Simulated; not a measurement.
# HfTeS: from a guess to a relaxed structure, part 3 of 3

Aim: relax a trial structure of HfTeS and see where it ends.

DFT PBE, scalar-relativistic, plane waves, PAW. The steps go on from the part before.

## Step 4: Another rough relaxation

The end of the coarse run is made exact in the group found at a tolerance of 0.06 Å and reduced to its primitive cell.

input.yaml

```yaml
crystal:
  lattice:
    - [3.9265911929, 0.0, 0.0]
    - [0.0, 3.9265911929, 0.0]
    - [0.0, 0.0, 4.9608468056]
  atoms:
    - { symbol: Hf, position: [0.0, 0.0, 0.5] }
    - { symbol: Te, position: [0.5, 0.5, 0.0] }
    - { symbol: S, position: [0.0, 0.0, 0.0] }
basis:
  ecutwfc: 420
kpoints:
  mp_grid: { grid: [4, 4, 4] }
hamiltonian:
  xc: pbe
scf:
  occupations: { method: gaussian, width: 0.1 }
  lower_state_search: "off"
output:
  forces: true
  stress: true
  eigenvalues: true
relax:
  adjacent_minimum: "off"
  f_tol: 0.04
  max_steps: 70
  cell: { stress_tol: 0.4 }
```

The run is started by

```sh
> dft run input.yaml --threads 1 --pin off --max-ram 2560MiB --backend cpu --events-out ev --progress --plain --runs-dir out
```

Standard output, shortened:

```text
[...]
relax step   4: F+E_penalty+E_count = -23602.27310537 eV  Δ(F+E_penalty+E_count) = -3.548e-4 eV  max|allowed force component| = 1.183e-29 eV/Å  Δτ_max = 0.0000 Å  P = -0.300 GPa  Ω = 79.372 Å³  stress off target by 3.97e-1 GPa  SCF on the basis re-selected at this cell (its energy is not [...]
SCF converged after 5 iterations
Free energy (F): -23602.273105 eV
[...]
E sigma→0 (E₀):  -23602.265827 eV
[...]
  cell:  # Å, volume = 79.3718 Å³
    - [4.0776789849941295, -3.56306522072619e-34, 0.0]
    - [-3.56306522072619e-34, 4.0776789849941295, 0.0]
    - [0.0, 0.0, 4.773532866162968]
  atoms:
    - { symbol: Hf, position: [1.2262098661236188e-35, 1.430578177144222e-35, 0.49999999999999994] }
    - { symbol: Te, position: [0.5, 0.5, 0.0] }
    - { symbol: S, position: [-1.5327623326545235e-36, -8.685653218375632e-36, 0.0] }
```

Wall time 21 s (1 thread of Intel Xeon at 2.50GHz (Skylake/Cascade Lake), shared host); peak memory 0.41 GiB.

## Step 5: Final relaxation

The end of the coarse run is made exact in the group found at a tolerance of 0.06 Å and reduced to its primitive cell.

input.yaml

```yaml
crystal:
  lattice:
    - [4.077678985, 0.0, 0.0]
    - [0.0, 4.077678985, 0.0]
    - [0.0, 0.0, 4.7735328662]
  atoms:
    - { symbol: Hf, position: [0.0, 0.0, 0.5] }
    - { symbol: Te, position: [0.5, 0.5, 0.0] }
    - { symbol: S, position: [0.0, 0.0, 0.0] }
basis:
  ecutwfc: 420
kpoints:
  mp_grid: { grid: [12, 12, 10] }
hamiltonian:
  xc: pbe
scf:
  occupations: { method: gaussian, width: 0.1 }
output:
  forces: true
  stress: true
  eigenvalues: true
  write_density: true
  write_potential: true
  elf: true
  volumetric_format: npy
relax:
  adjacent_minimum: "off"
  f_tol: 0.01
  max_steps: 80
  cell: { stress_tol: 0.05 }
```

The run is started by

```sh
> dft run input.yaml --threads 1 --pin off --max-ram 2560MiB --backend cpu --events-out ev --progress --plain --runs-dir out
```

Standard output, shortened:

```text
Warning: RAYON_NUM_THREADS=1 ignored (pool sized by the plan → 1); use --threads N
[...]
[... 5 set-up lines as earlier in the session ...]
[...]
Crystal: 3 atoms, lattice volume = 79.372 Å³
[...]
  F+E_penalty+E_count = -23602.32919214 eV   max|allowed force component| = 1.519e-29 eV/Å   (the final SCF, on the basis selected at the relaxed cell)
  cell:  # Å, volume = 79.4552 Å³
    - [4.077815330937291, 0.0, 0.0]
    - [0.0, 4.077815330937291, 0.0]
    - [0.0, 0.0, 4.7782325879900025]
  atoms:
    - { symbol: Hf, position: [1.7465642750153772e-35, 3.197934588056325e-36, 0.5] }
    - { symbol: Te, position: [0.5, 0.5, 0.0] }
    - { symbol: S, position: [-1.131576854235315e-35, -4.9198993662405e-37, 0.0] }
```

Run time: 2.1 min. Hardware: 1 thread of Intel Xeon at 2.50GHz (Skylake/Cascade Lake), shared host; peak memory 0.62 GiB.

The steps of the relaxation:

| step | E - E(step 1) (eV/cell) | largest force component (eV/Å) | pressure (GPa) | volume (Å³) |
| --- | --- | --- | --- | --- |
| 1 | 0.0000 | 0.0000 | 0.09 | 79.37 |
| 2 | 0.0000 | 0.0000 | -0.02 | 79.46 |
| 3 | -0.0001 | 0.0000 | -0.02 | 79.46 |

Step 1 is the start. Step 3 repeats the geometry before it on a plane-wave basis chosen anew for that cell, so its energy need not be comparable with the rows above.

|  | before | after | change |
| --- | --- | --- | --- |
| a (Å) | 4.078 | 4.078 | 0.0 % |
| b (Å) | 4.078 | 4.078 | 0.0 % |
| c (Å) | 4.774 | 4.778 | +0.1 % |
| volume (Å³/atom) | 26.46 | 26.49 | +0.1 % |
| shortest distance (Å) | 2.387 | 2.389 | +0.1 % |
| space group (0.01 Å) | P4/mmm | P4/mmm | same |

Forces and stress were held to the start's 16 operations: a distortion of lower symmetry was not tested.

Density in a lattice plane of the grid's cell (edges 4.08 and 4.78 Å, at 0.000 of the third edge), which holds Hf and S.

Ten even steps from ' ' (-0.01 e/Å³) to '@' (35.47 e/Å³):
```
                                        
                                        
                                        
                                        
                                        
                                        
....                                  ..
----..                              ..--
##**--..                          ..--**
@@%%==::                          ::==%%
##**--..                          ..--**
----..                              ..--
....                                  ..
                                        
                                        
                                        
                                        
                                        
                                        
                                        
```
Columns run along the first of these edges and rows up along the second, over one cell in 20 and 20 even steps from the bottom left corner. Atoms in the plane (fractional): Hf at (0.00, 0.50), S at (1.00, 0.00).

ELF in the same plane.

Ten even steps from '0' (0.02) to '9' (0.87):
```
12689742000002479862
78999742000002479998
99998631000001368999
88876421100011246788
33332211111111122333
33211111222221111123
77532112334332112357
99874212455542124789
99986322466642236899
89997423466643247999
99986322466642236899
99874212455542124789
77532112334332112357
33211111222221111123
33332211111111122333
88876421100011246788
99998631000001368999
78999742000002479998
12689742000002479862
00488752000002578840
```
Columns run along the first of these edges and rows up along the second, over one cell in 20 and 20 even steps from the bottom left corner. Atoms in the plane (fractional): Hf at (0.00, 0.50), S at (1.00, 0.00).

Both are smooth fields of the valence electrons: close to the nuclei they are not physical.

Outside the cores ELF peaks at 0.88 on the S–Hf line, 0.8 Å from S; 0.81 in the shell around S, 0.8 Å from S; 0.65 beside Te, off the lines to its neighbours, 1.3 Å from Te.

## Step 6: A run with other settings

Edit input.yaml of step 5 so:

```diff
@@ -12,3 +12,3 @@
 kpoints:
-  mp_grid: { grid: [12, 12, 10] }
+  mp_grid: { grid: [6, 6, 5] }
 hamiltonian:
@@ -17,10 +17,7 @@
   occupations: { method: gaussian, width: 0.1 }
+  convergence: { dr2_threshold: 0.0001 }
 output:
   forces: true
+  eigenvalues: true
   stress: true
-  eigenvalues: true
-  write_density: true
-  write_potential: true
-  elf: true
-  volumetric_format: npy
 relax:
```

The run is started by

```sh
> dft run input.yaml --threads 1 --pin off --max-ram 2560MiB --backend cpu --events-out ev --progress --plain --runs-dir out
```

Standard output, shortened:

```text
Warning: scf.convergence.dr2_threshold = 1e-4 eV is looser than this run's default, which is 1e-7 eV or tighter. The error in the forces grows as the threshold's square root, so leave the key out unless less accurate forces are enough
Warning: relax.cell: scf.convergence.dr2_threshold = 1e-4 eV is looser than the 3e-10 eV advised for a relaxation that steers and ends on the stress (1e-10 eV for each atom of the cell: 3). What an SCF threshold leaves in a stress goes as its square root, and in the free energy as the [...]
Warning: RAYON_NUM_THREADS=1 ignored (pool sized by the plan → 1); use --threads N
[...]
[... 1 set-up line as earlier in the session ...]
[...]
        0.007499       0.000000       0.000000
        0.000000       0.007499       0.000000
        0.000000       0.000000      -0.004087
  P = ⅓ Tr σ = 0.0036 GPa (0.036 kbar)
--- Band table (eV; the first three rows and the last of 30) ---
[...]
--- Relaxed structure (4 steps of the walk, 4 accepted, 1 SCFs on fresh bases) ---
  F+E_penalty+E_count = -23602.33022101 eV   max|allowed force component| = 7.994e-29 eV/Å   (the final SCF, on the basis selected at the relaxed cell)
  cell:  # Å, volume = 79.2953 Å³
    - [4.065162579528837, 0.0, 0.0]
    - [0.0, 4.065162579528837, 0.0]
    - [0.0, 0.0, 4.798347039576513]
  atoms:
    - { symbol: Hf, position: [-1.1414166529677962e-34, 3.920544807472899e-36, 0.49999999999999994] }
    - { symbol: Te, position: [0.5, 0.5, 0.0] }
    - { symbol: S, position: [-8.451848997207996e-35, -1.9718034178760763e-36, 0.0] }
```

Run time: 32 s. Hardware: 1 thread of Intel Xeon at 2.50GHz (Skylake/Cascade Lake), shared host; peak memory 0.42 GiB.

## Step 7: Can this result be trusted?

The program finished normally, with warnings (force scf threshold loose, stress scf threshold loose). Its log warns: «scf.convergence.dr2_threshold = 1e-4 eV is looser than this run's default, which is 1e-7 eV or tighter. The error in the forces grows as the threshold's square root ...»

Look at the input: scf.convergence.dr2_threshold is 0.0001. The tolerance lets an unconverged density pass as converged.

To undo it: delete scf.convergence.dr2_threshold (the default then holds).

```csv
run,ending,energy change,pressure (GPa),gap (eV),force (eV/Å),cycles,time
step 5,converged,0,0.0,0.00,0.00,-,2.1 min
altered,converged,-0.3 meV/atom,0.0,0.00,0.00,-,32 s
```

Changing the k-point mesh and convergence setting moves the energy by -0.3 meV/atom, and the final volume goes from 79.46 to 79.30 Å³. Sampling errors of the energy have no fixed sign.

## Step 8: What came out

What follows sums up all 3 parts. Changes of volume or cell count from the first structure of part 1.

| quantity | value |
| --- | --- |
| symmetry at the end (tolerance 0.05 Å) | space group P4/mmm (No. 123) |
| conventional cell | a = 4.078 Å, b = 4.078 Å, c = 4.778 Å, α = 90.00°, β = 90.00°, γ = 90.00° |
| volume | 26.49 Å³/atom |
| energy over the elements | +0.35 eV/atom |
| gap on the mesh | none (metal) |

**Reading.** The space group P4/mmm (No. 123) is kept, and the volume per atom shrinks by 6.0 % from the first guess. The formation energy is positive, so the separate elements lie lower. No finished test with a distortion of lower symmetry is shown, so the end may be a saddle point. The runs treat Hf, Te without spin-orbit coupling.
